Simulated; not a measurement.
Task: energies of removing a hydrogen of CH6AlOSbSi, SMILES [SbH2][CH]1[O][AlH][SiH2]1, with the DFT code, driven from Python. Give the script and its output. Settings (for the species named): PBE, def2-TZVP basis, multiplicity 1.

```yaml
atoms:
  - { symbol: Sb, position_ang: [0.4241, 1.2967, 1.7423] }
  - { symbol: C, position_ang: [-0.2698, -0.4660, 0.7151] }
  - { symbol: O, position_ang: [-1.4671, -0.2113, -0.0447] }
  - { symbol: Al, position_ang: [-0.7474, -0.4254, -1.7733] }
  - { symbol: Si, position_ang: [1.0156, -1.0136, -0.5446] }
  - { symbol: H, position_ang: [-1.2607, 1.6769, 2.2944] }
  - { symbol: H, position_ang: [0.1705, 2.3070, 0.2790] }
  - { symbol: H, position_ang: [-0.4154, -1.2539, 1.4467] }
  - { symbol: H, position_ang: [-0.8087, 0.5658, -2.9841] }
  - { symbol: H, position_ang: [2.1525, -0.0821, -0.6404] }
  - { symbol: H, position_ang: [1.2718, -2.4511, -0.4698] }
```

The script, `bde_ch6alosbsi.py`:
```python
'''X-H bond energies and deprotonation of CH6AlOSbSi without relaxation.'''

import dft as az


def energy(molecule, charge=0, unpaired=0):
    calc = molecule.calculation().basis(gaussian='def2-TZVP').functional('pbe')
    if charge:
        calc = calc.charge(charge)
    if unpaired:
        calc = calc.spin('collinear', total=unpaired)
    report = calc.run(threads=1).report
    if report['published_state_doubts']:
        print('  doubts:', report['published_state_doubts'])
    return report['free_energy_ev']

def without(molecule, index):
    rest = az.Crystal.molecule()
    for i, site in enumerate(molecule.cartesian_sites):
        if i != index:
            rest = rest.atom(site.symbol, site.position_ang)
    return rest

geometry_ang = [
    ('Sb', (0.4241, 1.2967, 1.7423)),
    ('C', (-0.2698, -0.466, 0.7151)),
    ('O', (-1.4671, -0.2113, -0.0447)),
    ('Al', (-0.7474, -0.4254, -1.7733)),
    ('Si', (1.0156, -1.0136, -0.5446)),
    ('H', (-1.2607, 1.6769, 2.2944)),
    ('H', (0.1705, 2.307, 0.279)),
    ('H', (-0.4154, -1.2539, 1.4467)),
    ('H', (-0.8087, 0.5658, -2.9841)),
    ('H', (2.1525, -0.0821, -0.6404)),
    ('H', (1.2718, -2.4511, -0.4698)),
]
geometry = az.Crystal.molecule()
for symbol, xyz in geometry_ang:
    geometry = geometry.atom(symbol, xyz)

whole = energy(geometry, 0)
hydrogen = energy(az.Crystal.molecule().atom('H', (0, 0, 0)), 0, 1)
print(f'E(molecule) = {whole:.5f} eV, E(H) = {hydrogen:.5f} eV')
for index in [6, 7, 8]:
    radical = energy(without(geometry, index), 0, 1)
    print(f'H{index}: homolysis {23.060548 * (radical + hydrogen - whole):.1f} kcal/mol')
    anion = energy(without(geometry, index), -1)
    print(f'H{index}: loss of a proton {23.060548 * (anion - whole):.1f} kcal/mol')
```

`python bde_ch6alosbsi.py` gives:
```text
E(molecule) = -24182.72355 eV, E(H) = -13.59523 eV
H6: homolysis 67.4 kcal/mol
H6: loss of a proton 348.6 kcal/mol
H7: homolysis 94.0 kcal/mol
H7: loss of a proton 381.4 kcal/mol
H8: homolysis 69.6 kcal/mol
H8: loss of a proton 355.5 kcal/mol
```

Reading the output:
- Total energies depend on the basis set; only differences at equal settings carry meaning.
- The geometry is a force-field or estimated start, not a minimum of this method, and the basis set is short of its limit. All parts are taken at fixed geometry, without zero-point energy.
- def2 sets replace the cores of elements past krypton by effective core potentials.
- The spin-orbit lowering of heavy atoms is left out.
- Anions want diffuse functions, which this basis lacks.
- Run time: 110 s on 1 thread of Intel(R) Xeon(R) Platinum 8488C (Sapphire Rapids) (shared host), peak memory 0.64 GiB.

(Lines on the test bed's own set-up are left out of the output.)
